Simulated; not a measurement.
# Hg2Se: one candidate structure, part 4 of 4

Where does Hg2Se go from the start given, anti-anatase type (I4_1/amd, No. 141)?

DFT PBE, scalar-relativistic, plane waves, PAW. The steps go on from the part before.

### 5 The same system, input altered

Input file input.yaml:

```yaml
crystal:
  lattice:
    - [-2.7632528328, 2.7632528328, 7.287255784]
    - [2.7632528328, -2.7632528328, 7.287255784]
    - [2.7632528328, 2.7632528328, -7.287255784]
  atoms:
    - { symbol: Hg, position: [0.2392723328, 0.2392723328, 0.0] }
    - { symbol: Hg, position: [0.9892723328, 0.4892723328, 0.5] }
    - { symbol: Hg, position: [0.5107276672, 0.0107276672, 0.5] }
    - { symbol: Hg, position: [0.7607276672, 0.7607276672, 0.0] }
    - { symbol: Se, position: [0.0, 0.0, 0.0] }
    - { symbol: Se, position: [0.75, 0.25, 0.5] }
basis:
  ecutwfc: 420
kpoints:
  mp_grid: { grid: [10, 10, 10] }
hamiltonian:
  xc: pbe
scf:
  occupations: { method: gaussian, width: 0.1 }
  max_iter: 50
output:
  forces: true
  eigenvalues: true
  stress: true
magnetization:
  spin_polarized: "yes please"
```

Run with:

```bash
dft run input.yaml --threads 1 --pin off --max-ram 2560MiB --backend cpu --events-out ev --progress --plain --runs-dir out
```

Log:

```text
Error: YAML parse error: error: line 27 column 19: invalid boolean (strict mode expects true/false)
  --> <input>:27:19
   |
25 |   stress: true
26 | magnetization:
27 |   spin_polarized: "yes please"
   |                   ^ invalid boolean (strict mode expects true/false)
```

It took 0.02 s on 1 thread of Arm Neoverse V2, shared host; peak memory 0.022 GiB.

### 6 Reading the log

The run ended at the input check. It says: «line 27 column 19: invalid boolean (strict mode expects true/false)»

In the input, magnetization.spin_polarized is yes please. The parser can't turn the typed value into what the key holds.

The cure: delete magnetization.spin_polarized (the default then holds).

### 7 Results

The summary covers parts 1 to 4. Changes of volume or cell count from the first structure of part 1.

Formation energies count from the elements, computed with the same settings in runs not shown here.

```
                          quantity                                                                       value
               cell (conventional)  a = 5.527 Å, b = 5.527 Å, c = 14.575 Å, α = 90.00°, β = 90.00°, γ = 90.00°
                       space group                                                          I4_1/amd (No. 141)
                            volume                                                               37.09 Å³/atom
                   gap on the mesh                                                                none (metal)
formation energy from the elements                                                              +0.038 eV/atom
```

What this shows: The space group stayed I4_1/amd, and from the first guess the volume went from 26.56 to 37.09 Å³/atom. The formation energy of +0.04 eV/atom is positive, so the elements lie lower than this structure; another structure of the compound can lie lower. Spin-orbit coupling is left out for Hg.
